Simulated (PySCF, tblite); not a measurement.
# C₈H₁₀O: geometry, infrared bands and NMR shifts

Wanted: the infrared bands and NMR shifts of C₈H₁₀O (`C=CCC1=COC=CC1`), by calculation.

Computed with tblite 0.8.0 and PySCF 2.14.0, with density-fitted response routines of our own, on a single molecule in the gas phase. Atoms are numbered from 0 throughout.

## Step 1: The starting structure

19 atoms, charge 0, multiplicity 1; geometry from: force field or distance geometry start.

Bonds of the start (Å): C0–C1 1.34, C1–C2 1.49, C2–C3 1.51, C3–C4 1.36, C4–O5 1.38, O5–C6 1.38, C6–C7 1.33, C7–C8 1.50, C8–C3 1.50, C0–H9 1.08, C0–H10 1.08, C1–H11 1.10, C2–H12 1.10, C2–H13 1.10, C4–H14 1.08, C6–H15 1.09, C7–H16 1.09, C8–H17 1.10, C8–H18 1.10.

## Step 2: Optimising the geometry with GFN2-xTB

What the job is given:

```
{"job": {"kind": "relax", "xc": "GFN2-xTB", "basis": "xTB"}, "charge": 0, "multiplicity": 1}
C      2.974700    -0.612200    -0.823900
C      2.070900    -0.643600     0.167300
C      1.277000     0.526900     0.643200
C     -0.211700     0.301700     0.483100
C     -1.024300     0.128800     1.557800
O     -2.390400    -0.063800     1.463200
C     -2.955800    -0.070600     0.209400
C     -2.259600     0.088100    -0.918200
C     -0.773000     0.280400    -0.907200
H      3.516700    -1.500100    -1.101300
H      3.158600     0.299800    -1.381900
H      1.915600    -1.588900     0.709100
H      1.516800     0.724100     1.700100
H      1.547400     1.439100     0.088500
H     -0.707600     0.142600     2.586000
H     -4.027900    -0.223300     0.282300
H     -2.773000     0.067800    -1.876900
H     -0.316200    -0.525400    -1.492100
H     -0.548000     1.237900    -1.396100
```

Run with:

```sh
> OMP_NUM_THREADS=1 python probes_run.py task.json out
```

This one command runs all jobs of the session in turn.

Standard output:

```text
step      E/eV     max force
  0    -713.59692    2.003
  1    -713.63802    1.639
  2    -713.67457    0.288
  3    -713.68184    0.189
  4    -713.69177    0.173
  5    -713.69457    0.162
  6    -713.69787    0.123
  7    -713.70033    0.122
  8    -713.70226    0.091
  9    -713.70313    0.075
 10    -713.70376    0.070
 11    -713.70441    0.087
 12    -713.70512    0.076
 13    -713.70570    0.057
 14    -713.70606    0.043
 15    -713.70631    0.041
 16    -713.70659    0.040
 17    -713.70686    0.043
 18    -713.70714    0.038
 19    -713.70739    0.034
 20    -713.70760    0.038
 21    -713.70778    0.034
 22    -713.70793    0.029
 23    -713.70807    0.033
 24    -713.70820    0.029
 25    -713.70832    0.026
 26    -713.70843    0.023
 27    -713.70853    0.028
 28    -713.70865    0.029
 29    -713.70877    0.022
 30    -713.70888    0.023
 31    -713.70896    0.021
 32    -713.70903    0.020
 33    -713.70910    0.021
 34    -713.70917    0.025
 35    -713.70924    0.020
 36    -713.70930    0.016
 37    -713.70934    0.015
 38    -713.70937    0.014
 39    -713.70940    0.013
 40    -713.70941    0.009
```

Along the way: (not every step is listed)

```tsv
step	energy from step 0 (eV)	largest force (eV/Å)
0	0.0000	2.0035
1	-0.0411	1.6389
2	-0.0777	0.2877
3	-0.0849	0.1889
4	-0.0949	0.1726
5	-0.0977	0.1624
6	-0.1010	0.1232
7	-0.1034	0.1219
8	-0.1053	0.0906
10	-0.1068	0.0698
12	-0.1082	0.0761
14	-0.1091	0.0426
16	-0.1097	0.0405
18	-0.1102	0.0381
20	-0.1107	0.0378
22	-0.1110	0.0286
24	-0.1113	0.0290
26	-0.1115	0.0229
28	-0.1117	0.0286
30	-0.1120	0.0228
32	-0.1121	0.0199
34	-0.1123	0.0249
35	-0.1123	0.0199
36	-0.1124	0.0158
37	-0.1124	0.0146
38	-0.1125	0.0142
39	-0.1125	0.0135
40	-0.1125	0.0091
```

Close pairs (by a distance rule), those that changed most:

```tsv
bond	before (Å)	after (Å)	change (Å)
C3–C4	1.358	1.326	-0.032
C0–C1	1.342	1.319	-0.023
C1–H11	1.101	1.082	-0.018
C4–O5	1.383	1.369	-0.014
O5–C6	1.375	1.363	-0.013
C2–C3	1.514	1.503	-0.011
C6–C7	1.335	1.324	-0.011
C7–H16	1.088	1.078	-0.010
```

The next job starts from the end point, and lists it.

## Step 3: Vibrational analysis with GFN2-xTB

What the job is given:

```
{"job": {"kind": "ir", "xc": "GFN2-xTB", "basis": "xTB"}, "charge": 0, "multiplicity": 1}
C      2.908593    -0.613683    -0.813945
C      2.032691    -0.637097     0.172193
C      1.258585     0.554729     0.653138
C     -0.217753     0.322465     0.492867
C     -1.016436     0.130257     1.533942
O     -2.365555    -0.092967     1.476083
C     -2.909713    -0.092261     0.226545
C     -2.232971     0.077871    -0.898279
C     -0.745688     0.286893    -0.919393
H      3.438757    -1.496585    -1.128702
H      3.140638     0.294988    -1.345689
H      1.812185    -1.561432     0.689907
H      1.486685     0.728737     1.707577
H      1.554228     1.437378     0.080516
H     -0.672497     0.141661     2.558048
H     -3.977419    -0.247571     0.270570
H     -2.751747     0.068611    -1.843040
H     -0.252581    -0.516969    -1.483245
H     -0.499806     1.224227    -1.436553
```

Standard output:

```text
mode    cm-1     km/mol
  1      38.9      0.08
  2      56.9      0.25
  3      72.3      0.91
  4     176.6      0.29
  5     296.3      1.31
  6     320.1      0.38
  7     396.4      0.94
  8     445.2      1.97
  9     465.7     16.57
 10     487.7      1.87
 11     559.3      2.80
 12     655.2      1.07
 13     760.6      7.93
 14     799.0      7.84
 15     827.8      2.30
 16     877.5      0.01
 17     892.9     10.51
 18     906.9      5.38
 19     939.2     12.51
 20     954.9      2.67
 21     987.9     59.00
 22     997.0      7.57
 23    1014.5     37.29
 24    1025.3     15.33
 25    1087.7     17.93
 26    1131.9    104.99
 27    1167.3      0.92
 28    1183.2     12.68
 29    1194.6      3.85
 30    1216.7     61.00
 31    1264.1      0.49
 32    1276.3      4.69
 33    1301.5      6.64
 34    1330.3     43.95
 35    1349.0      5.88
 36    1414.9      2.84
 37    1460.1      2.02
 38    1483.1      0.24
 39    1714.8     14.31
 40    1722.2     62.69
 41    1747.4     65.90
 42    2863.2     41.49
 43    2908.4     58.56
 44    2961.8     37.98
 45    2967.2     35.29
 46    3059.3     34.27
 47    3080.4     28.32
 48    3085.5     14.99
 49    3096.4     25.25
 50    3105.3     49.87
 51    3122.7     55.14
```

Which atoms move in the most intense modes:

```tsv
cm⁻¹	km/mol	atoms
988	59.0	O5 18 %, C6 16 %, C7 12 %, C8 10 %
1132	105.0	O5 23 %, C4 20 %, H16 19 %
1217	61.0	H15 32 %, H16 26 %, O5 21 %
1722	62.7	C7 34 %, C6 33 %
1747	65.9	C3 38 %, C4 32 %, C7 11 %, C6 10 %
2908	58.6	H18 50 %, H17 45 %
3105	49.9	H16 80 %, H15 12 %
3123	55.1	H9 65 %, H10 24 %
```

## Step 4: Chemical shifts: PBE0/pcSseg-1

Settings changed since step 3:

```diff
@@ -1,2 +1,2 @@
-{"job": {"kind": "ir", "xc": "GFN2-xTB", "basis": "xTB"}, "charge": 0, "multiplicity": 1}
+{"job": {"kind": "nmr", "xc": "PBE0", "basis": "pcSseg-1"}, "charge": 0, "multiplicity": 1}
 C      2.908593    -0.613683    -0.813945
```

With the program's defaults for keys left out, this is: GIAO PBE0/pcSseg-1 NMR shielding, non-relativistic, gas phase.

Standard output:

```text
coarse grid: 15976 points
cycle   1  E = -385.3961535382  dE =  1.455e+00  |g| = 5.245e-01  |ddm| = 4.037e+00
cycle   2  E = -385.3852697272  dE =  1.088e-02  |g| = 5.979e-01  |ddm| = 9.171e-01
cycle   3  E = -385.4574993084  dE = -7.223e-02  |g| = 8.722e-02  |ddm| = 4.939e-01
cycle   4  E = -385.4588039434  dE = -1.305e-03  |g| = 2.798e-02  |ddm| = 7.503e-02
cycle   5  E = -385.4589749345  dE = -1.710e-04  |g| = 6.053e-03  |ddm| = 2.653e-02
cycle   6  E = -385.4589787854  dE = -3.851e-06  |g| = 4.028e-03  |ddm| = 8.846e-03
cycle   7  E = -385.4589828623  dE = -4.077e-06  |g| = 5.175e-04  |ddm| = 4.081e-03
final grid: 154592 points
cycle   8  E = -385.5247545908  dE = -4.424e-05  |g| = 1.140e-02  |ddm| = 4.033e-02
cycle   9  E = -385.5247246339  dE =  2.996e-05  |g| = 1.698e-02  |ddm| = 2.114e-02
cycle  10  E = -385.5247800659  dE = -5.543e-05  |g| = 3.066e-03  |ddm| = 1.459e-02
cycle  11  E = -385.5247823199  dE = -2.254e-06  |g| = 3.806e-04  |ddm| = 2.994e-03
cycle  12  E = -385.5247823461  dE = -2.623e-08  |g| = 1.766e-04  |ddm| = 4.016e-04
cycle  13  E = -385.5247823537  dE = -7.613e-09  |g| = 2.293e-05  |ddm| = 1.720e-04
cycle  14  E = -385.5247823538  dE = -8.708e-11  |g| = 1.262e-05  |ddm| = 3.159e-05
converged SCF energy = -385.5247823538

GIAO shielding tensors (ppm)
atom      isotropic    diamagn.    paramagn.     s11        s22        s33       span
  0 C       63.161     253.246    -190.085    -52.045     83.914    157.614    209.660
  1 C       39.770     256.809    -217.039    -76.924     47.621    148.615    225.538
  2 C      142.288     244.957    -102.669    127.042    145.142    154.679     27.637
  3 C       70.448     266.428    -195.980    -28.442     80.079    159.706    188.149
  4 C       43.606     251.354    -207.748    -47.946     80.584     98.181    146.127
  5 O      172.822     395.732    -222.910     59.026    125.682    333.758    274.732
  6 C       39.475     248.149    -208.674    -61.831     70.020    110.237    172.068
  7 C       80.763     257.556    -176.793    -16.434     98.810    159.913    176.347
  8 C      159.742     243.795     -84.053    141.290    161.941    175.993     34.703
  9 H       26.352      28.724      -2.372     23.134     25.536     30.387      7.253
 10 H       26.305      31.061      -4.756     22.633     25.978     30.305      7.672
 11 H       25.914      32.130      -6.216     23.295     25.571     28.876      5.581
 12 H       28.867      31.354      -2.487     25.140     28.273     33.187      8.047
 13 H       29.418      31.862      -2.443     26.163     28.784     33.308      7.145
 14 H       25.299      32.408      -7.110     22.439     24.850     28.607      6.167
 15 H       25.249      27.966      -2.717     22.543     25.550     27.654      5.112
 16 H       26.849      30.046      -3.198     24.709     27.606     28.231      3.522
 17 H       28.635      31.342      -2.707     23.762     28.961     33.181      9.419
 18 H       29.204      30.862      -1.657     24.707     28.456     34.450      9.743
```

Wall time 2.1 min (1 thread of Intel Xeon at 2.50GHz, shared host); peak memory 0.91 GiB.

The references, computed at this level on geometries of the same kind, shield at (ppm): 1H TMS 31.72, 13C TMS 186.9, 17O H2O 336.1. Their shielding less the atom's gives the shift. The references are single molecules in the gas phase, so shifts against H2O, NH3 or PH3 are not on the usual liquid scales. Atoms listed in one row are averaged.

```tsv
atoms	environment	σ (ppm)	δ (ppm)	δ scaled to CDCl3
C6	alkene carbon bearing oxygen	39.5	147.4	142.0
C1	alkene CH	39.8	147.2	141.7
C4	alkene carbon bearing oxygen	43.6	143.3	138.0
C0	terminal =CH2 carbon	63.2	123.8	118.9
C3	β carbon of an enol-ether or enamine type C=C	70.4	116.5	111.8
C7	β carbon of an enol-ether or enamine type C=C	80.8	106.2	101.7
C2	allylic sp3 CH2	142.3	44.6	41.7
C8	allylic sp3 CH2	159.7	27.2	24.6
H15	hydrogen on an alkene carbon bearing oxygen	25.25	6.47	6.20
H14	hydrogen on an alkene carbon bearing oxygen	25.30	6.42	6.16
H11	hydrogen on an alkene CH	25.91	5.80	5.58
H10	hydrogen on a terminal =CH2 carbon	26.31	5.41	5.21
H9	hydrogen on a terminal =CH2 carbon	26.35	5.36	5.16
H16	hydrogen on a β carbon of an enol-ether or enamine type C=C	26.85	4.87	4.70
H17, H18	hydrogen on an allylic sp3 CH2	28.92	2.80	2.74
H12, H13	hydrogen on an allylic sp3 CH2	29.14	2.57	2.53
O5	ether oxygen	172.8	163.3	–
```

The scaled column applies a straight-line fit of computed shieldings to shifts measured in CDCl3 (root-mean-square error 0.16 ppm for H, 1.9 ppm for C).

Charges from the same density, by scheme (e):

```tsv
atoms	Mulliken	IAO	Hirshfeld	ESP fit
C0	-0.14	-0.33	-0.10	-0.59
C1	-0.22	-0.13	-0.03	0.14
C2	-0.07	-0.26	-0.07	-0.48
C3	-0.51	-0.05	-0.02	-0.11
C4	0.30	0.02	0.01	0.04
O5	-0.44	-0.30	-0.10	-0.27
C6	0.21	0.04	0.01	0.10
C7	-0.28	-0.22	-0.08	-0.50
C8	0.01	-0.26	-0.07	0.40
```

Mayer bond orders: C0–C1 1.97, C1–C2 1.01, C2–C3 1.06, C3–C4 1.82, C4–O5 0.98, O5–C6 1.00, C6–C7 1.85, C7–C8 1.03, C8–C3 0.99.

Ring of atoms C3, C4, O5, C6, C7, C8: NICS(0) 2.7, NICS(1) 0.3, NICS(1)zz 6.2 ppm.

The fields below are evaluated on a grid from the run's orbitals.

Frontier orbitals at PBE0/pcSseg-1, with the share of their density that lies nearest to each atom:

```tsv
orbital	energy (eV)	lies on
HOMO	-6.05	O5 22 %; C3, C7 about 18 % each; C4 11 %
LUMO	-0.09	4 C atoms about 13 % each; C6, C7 about 8 % each
```

ELF in a plane through or near 10 of the atoms.

Values, 10 rows by 14 columns:
```
0.00 0.00 0.00 0.00 0.00 0.00 0.00 0.00 0.00 0.00 0.00 0.00 0.00 0.00
0.00 0.00 0.00 0.00 0.00 0.00 0.00 0.01 0.01 0.00 0.00 0.00 0.00 0.00
0.00 0.00 0.00 0.00 0.00 0.02 0.01 0.97 0.99 0.01 0.06 0.00 0.00 0.00
0.00 0.00 0.00 0.07 0.07 0.06 0.09 0.51 0.71 0.62 0.82 0.05 0.00 0.00
0.00 0.00 0.08 0.71 0.66 0.72 0.34 0.82 0.62 0.67 0.43 0.21 0.07 0.00
0.00 0.00 0.12 0.58 0.68 0.68 0.05 0.66 0.28 0.79 0.30 1.00 0.74 0.00
0.00 0.00 0.06 0.53 0.59 0.49 0.46 0.99 0.68 0.23 0.20 0.05 0.00 0.00
0.00 0.00 0.00 0.02 0.07 0.01 0.30 0.74 0.02 0.97 0.97 0.03 0.00 0.00
0.00 0.00 0.00 0.00 0.00 0.00 0.00 0.00 0.00 0.07 0.05 0.00 0.00 0.00
0.00 0.00 0.00 0.00 0.00 0.00 0.00 0.00 0.00 0.00 0.00 0.00 0.00 0.00
```
The map spans 13.1 Å across and 10.2 Å up, centred on the molecule. Atoms in the plane (x, y in Å): C0 (-3.0, -0.6), C1 (-2.1, 0.3), C4 (1.2, 1.4), O5 (2.5, 1.3), C6 (2.9, 0.0), C7 (2.1, -1.1), H14 (0.9, 2.5), H15 (4.0, -0.1), H16 (2.6, -2.1), H17 (0.1, -1.5).

On the surface of density 0.002 e/bohr³ the electrostatic potential runs from -1.02 V near O5 to 0.91 V near H14.

## Step 5: What came out

```
                                 quantity                                                     value
strongest single infrared mode (GFN2-xTB)                                     1132 cm⁻¹, 105 km/mol
             zero-point energy (GFN2-xTB)                                             97.6 kcal/mol
   13C shifts against TMS (PBE0/pcSseg-1)  147.4, 147.2, 143.3, 123.8, 116.5, 106.2, 44.6, 27.2 ppm
    1H shifts against TMS (PBE0/pcSseg-1)        6.47, 6.42, 5.80, 5.41, 5.36, 4.87, 2.80, 2.57 ppm
   17O shifts against H2O (PBE0/pcSseg-1)                                                 163.3 ppm
    surface potential, least and greatest                                        -1.02 V and 0.91 V
```

What this shows: Relaxing lowered the energy by 0.112 eV in 40 steps; the bonded pair that moved most is C3–C4, from 1.358 to 1.326 Å. All 51 modes are real, so the xTB geometry is a minimum. The strongest single mode, at 1132 cm⁻¹, has its largest shares on O5, C4 and H16 (the list is cut at 3 atoms). Unscaled tight-binding wavenumbers are off by several per cent, some by more. Its intensities can rank the bands wrongly. At PBE0/pcSseg-1: The largest span, 275 ppm, is at O5, where the paramagnetic term is -223 ppm.
